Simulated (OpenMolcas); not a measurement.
# One shape, several levels: C2H3BN (SMILES C[B]C#N)

We compute a comparison of 6 runs (UB3LYP/6-31G*, UBPBE/def-SVP, USVWN5/pcseg-1, ROMP2/def2-TZVP, ROCCSD/def2-SVP) of C2H3BN. 

The calculation is run with OpenMolcas 26.06.

2 further runs of the same task are left out: 2 set aside as unsound or not needed.

**1. The molecule**

C2H3BN: 7 atoms, total charge 0, spin state doublet. As SMILES, `C[B]C#N`. The shape is that of a GFN2-xTB optimisation.

Bond lengths: C1–B2 1.532 Å, B2–C3 1.421 Å, C3–N4 1.178 Å, C1–H5 1.092 Å, C1–H6 1.092 Å, C1–H7 1.092 Å. Angles: C1–B2–C3 178.3°, B2–C3–N4 179.1°, B2–C1–H5 112.0°, B2–C1–H6 112.2°, B2–C1–H7 111.7°, H5–C1–H6 106.8°, H5–C1–H7 106.8°, H6–C1–H7 106.8°.

**2. Energy and gradient at UB3LYP/6-31G(d) (spherical functions) (run 1)**

mol.inp reads:

```
* C2H3BN Kohn-Sham DFT

&GATEWAY
 BasLib=$CurrDir
 Coord
 7
 angstrom
 C       -0.586030       0.794350      -0.372870
 B        0.239850      -0.372890       0.176470
 C        1.040630      -1.436130       0.672840
 N        1.719940      -2.305980       1.084960
 H       -1.140290       0.516960      -1.271650
 H       -1.318110       1.158540       0.350470
 H        0.044000       1.645150      -0.640230
 Basis=6-31Gs
 Group=NoSym

&SEWARD
 GridInput
 Grid=UltraFine
 End of Grid

&SCF
 UHF
 Spin=2
 KSDFT=B3LYP
 Thresholds=1e-10 1e-07 1e-07 1e-05
 PrOrbitals=1

&ALASKA
```

The basis set 6-31G* is read from a file made from the Basis Set Exchange's data (not shown).

Command:

```sh
export MOLCAS_MEM=1860
pymolcas mol.inp > mol.log
```

What it wrote:

```text
--- Start Module: gateway ---
[...]
--- Stop Module: gateway /rc=_RC_ALL_IS_WELL_ ---
[...]
      Basis functions           62
[...]
--- Start Module: scf ---
[...]
       Convergence after  33 Iterations
[...]
::    Total KS-DFT energy                            -157.5322723532
[...]
      Total spin, S                                     0.5053466394
[...]
      Total electronic charge=   27.000000
      Total            charge=   -0.000000
[...]
      Dipole Moment (debye):
      Origin of the operator (angstrom)=    0.5717   -0.7831    0.3682
                   X= -2.3424E+00               Y=  3.1487E+00               Z= -1.5336E+00           Total=  4.2135E+00
      Quadrupole Moment (debye*angstrom):
[...]
 *              Molecular gradients               *
 **************************************************
  Irreducible representation: a
 ------------------------------------------------------------------------------------------
                              X                       Y                       Z
 ------------------------------------------------------------------------------------------
  C1                4.36807001916550E-03    4.98097716529733E-03   -6.13279215003293E-03
  B2                4.57318704391296E-03   -1.22171027594189E-02    6.42757688507190E-03
  C3                4.56846367313846E-03   -5.54319448333818E-03    3.40240662504621E-03
  N4               -1.13656324242051E-02    1.51949009201644E-02   -7.32685576885750E-03
  H5                6.99727572397446E-05    1.74578822383686E-03    5.27243236767472E-03
  H6                3.08946659010667E-03   -2.90753303546554E-03   -3.17109661332959E-03
  H7               -5.30352765932163E-03   -1.25383603112184E-03    1.52832865445895E-03
 ------------------------------------------------------------------------------------------
[...]
```

It took 41 s on 1 thread of Arm Neoverse V2, shared host; peak memory 0.4 GiB.

**3. Energy and gradient at UB3LYP/6-31G(d) (Cartesian functions) (run 2)**

struct.xyz reads:

```xyz
7

C     -0.586030     0.794350    -0.372870
B      0.239850    -0.372890     0.176470
C      1.040630    -1.436130     0.672840
N      1.719940    -2.305980     1.084960
H     -1.140290     0.516960    -1.271650
H     -1.318110     1.158540     0.350470
H      0.044000     1.645150    -0.640230
```

run.input reads:

```
&GATEWAY
  BasLib
  $CurrDir
  Coord
  struct.xyz
  Basis
  6-31Gs
  Group
  NoSym

&SEWARD
  GridInput
  Grid=UltraFine
  End of Grid

&SCF
  UHF
  Spin
  2
  KSDFT
  B3LYP
  Thresholds
  1e-10 1e-07 1e-07 1e-05
  PrOrbitals
  1

&ALASKA
```

The basis set 6-31G* is read from a file made from the Basis Set Exchange's data (not shown).

Command:

```sh
export MOLCAS_MEM=1860
pymolcas run.input > run.log
```

What it wrote:

```text
--- Start Module: gateway ---
[...]
--- Stop Module: gateway /rc=_RC_ALL_IS_WELL_ ---
[...]
      Basis functions           66
[...]
--- Start Module: scf ---
[...]
       Convergence after  29 Iterations
[...]
::    Total KS-DFT energy                            -157.5360355753
[...]
      Total spin, S                                     0.5053334319
[...]
      Total electronic charge=   27.000000
      Total            charge=   -0.000000
[...]
      Dipole Moment (debye):
      Origin of the operator (angstrom)=    0.5717   -0.7831    0.3682
                   X= -2.3461E+00               Y=  3.1535E+00               Z= -1.5358E+00           Total=  4.2199E+00
      Quadrupole Moment (debye*angstrom):
[...]
 *              Molecular gradients               *
 **************************************************
  Irreducible representation: a
 ------------------------------------------------------------------------------------------
                              X                       Y                       Z
 ------------------------------------------------------------------------------------------
  C1                4.36934419974877E-03    4.98601143657096E-03   -6.13153867002714E-03
  B2                4.62383753223117E-03   -1.22631577432850E-02    6.44491106540435E-03
  C3                4.32830706311282E-03   -5.24728848899780E-03    3.26157421521645E-03
  N4               -1.11137103392025E-02    1.48701419658437E-02   -7.17257566400953E-03
  H5                2.17607225345695E-05    1.71731119364626E-03    5.19866722655626E-03
  H6                3.02061415607313E-03   -2.87604019947785E-03   -3.10870519473494E-03
  H7               -5.25015333452217E-03   -1.18697816426838E-03    1.50766702156901E-03
 ------------------------------------------------------------------------------------------
[...]
```

It took 40 s on 1 thread of Arm Neoverse V2, shared host; peak memory 0.41 GiB.

Runs 3 to 5 aren't shown in full; the table further down has their settings and results.

**4. A single-point energy at ROCCSD/def2-SVP (run 6)**

geom.xyz reads:

```xyz
7

C     -0.586030     0.794350    -0.372870
B      0.239850    -0.372890     0.176470
C      1.040630    -1.436130     0.672840
N      1.719940    -2.305980     1.084960
H     -1.140290     0.516960    -1.271650
H     -1.318110     1.158540     0.350470
H      0.044000     1.645150    -0.640230
```

job.input reads:

```
&GATEWAY
BasLib = $CurrDir
Coord = geom.xyz
Basis = def2-SVP
Group = NoSym
&SEWARD
&SCF
UHF
Spin = 2
Thresholds = 1e-10 1e-07 1e-07 1e-05
PrOrbitals = 0
&RASSCF
FileOrb = $Project.UnaOrb
Spin = 2
Nactel = 1 0 0
Inactive = 13
Ras2 = 1
OutOrbitals = Canonical
OrbListing = Nothing
&MOTRA
JobIph
Frozen = 4
&CCSDT
CCSD
Iterations = 80
Accuracy = 1e-08
Extrapolation = 5 4
```

The basis set def2-SVP is read from a file made from the Basis Set Exchange's data (not shown).

Command:

```sh
export MOLCAS_MEM=1860
pymolcas job.input > job.log
```

What it wrote:

```text
--- Start Module: gateway ---
[...]
--- Stop Module: gateway /rc=_RC_ALL_IS_WELL_ ---
[...]
      Basis functions           71
[...]
       Convergence after 125 Iterations
[...]
::    Total SCF energy                               -156.4274319092
[...]
      Total spin, S                                     0.6122309248
[...]
      Number of active orbitals                  1
[...]
      Spin quantum number                      0.5
[...]
      Active orbitals                            1
[...]
      Number of CSFs                             1
[...]
      Number of root(s) required                 1
[...]
      Convergence after 15 iterations
[...]
      printout of CI-coefficients larger than  0.05 for root  1
      energy=    -156.414344
      conf/sym  1     Coeff  Weight
             1  u   1.00000 1.00000
      Natural orbitals and occupation numbers for root  1
      sym 1:   1.000000
      ************************************************************************************************************************
      *                                                    Final results                                                     *
[...]
::    RASSCF root number  1 Total energy:   -156.41434405
[...]
      Total electronic charge=   27.000000
      Total            charge=   -0.000000
[...]
      Dipole Moment (debye):
      Origin of the operator (angstrom)=    0.5717   -0.7831    0.3682
                   X= -2.4888E+00               Y=  3.3133E+00               Z= -1.6069E+00           Total=  4.4446E+00
      Quadrupole Moment (debye*angstrom):
[...]
--- Start Module: motra ---
[...]
--- Stop Module: motra /rc=_RC_ALL_IS_WELL_ ---
--- Start Module: ccsdt ---
[...]
      Convergence after                    22  Iterations
      Total energy (diff) :    -156.93001129       0.00000001
[...]
--- Stop Module: ccsdt /rc=_RC_ALL_IS_WELL_ ---
[...]
```

Run time: 33 s. Hardware: 1 thread of Arm Neoverse V2, shared host; peak memory 0.42 GiB.

**5. The series**

| run | level | Cartesian functions | integral approximation | energy (Eh) | dipole moment (D) | HOMO energy (eV) | LUMO energy (eV) | wall time |
| --- | --- | --- | --- | --- | --- | --- | --- | --- |
| 1 | UB3LYP/6-31G* (spherical functions) | no | none | -157.532272 | 4.21 | -4.93 | -2.87 | 41 s |
| 2 | UB3LYP/6-31G* (Cartesian functions) | yes | none | -157.536036 | 4.22 | -4.93 | -2.88 | 40 s |
| 3 | UBPBE/def-SVP (RICD fitting) | no | RICD aCD | -157.331879 | 4.16 | -4.22 | -3.84 | 10 s |
| 4 | USVWN5/pcseg-1 | no | none | -156.041459 | 4.49 | -4.30 | -4.24 | 26 s |
| 5 | ROMP2/def2-TZVP | no | none | -157.184101 | – | – | – | 2.7 min |
| 6 | ROCCSD/def2-SVP | no | none | -156.930011 | – | – | – | 33 s |

**6. What came out**

| quantity | value |
| --- | --- |
| run 6: total energy | -156.93001 Eh |

**Reading.** Over runs 1, 2, 3, 4 the dipole moment (its size) runs from 4.16 D (UBPBE/def-SVP) to 4.49 D (USVWN5/pcseg-1). The two ends differ in method and basis. Totals of different functionals can't be ranked against each other. All runs together took 5.2 min, the longest 2.7 min.
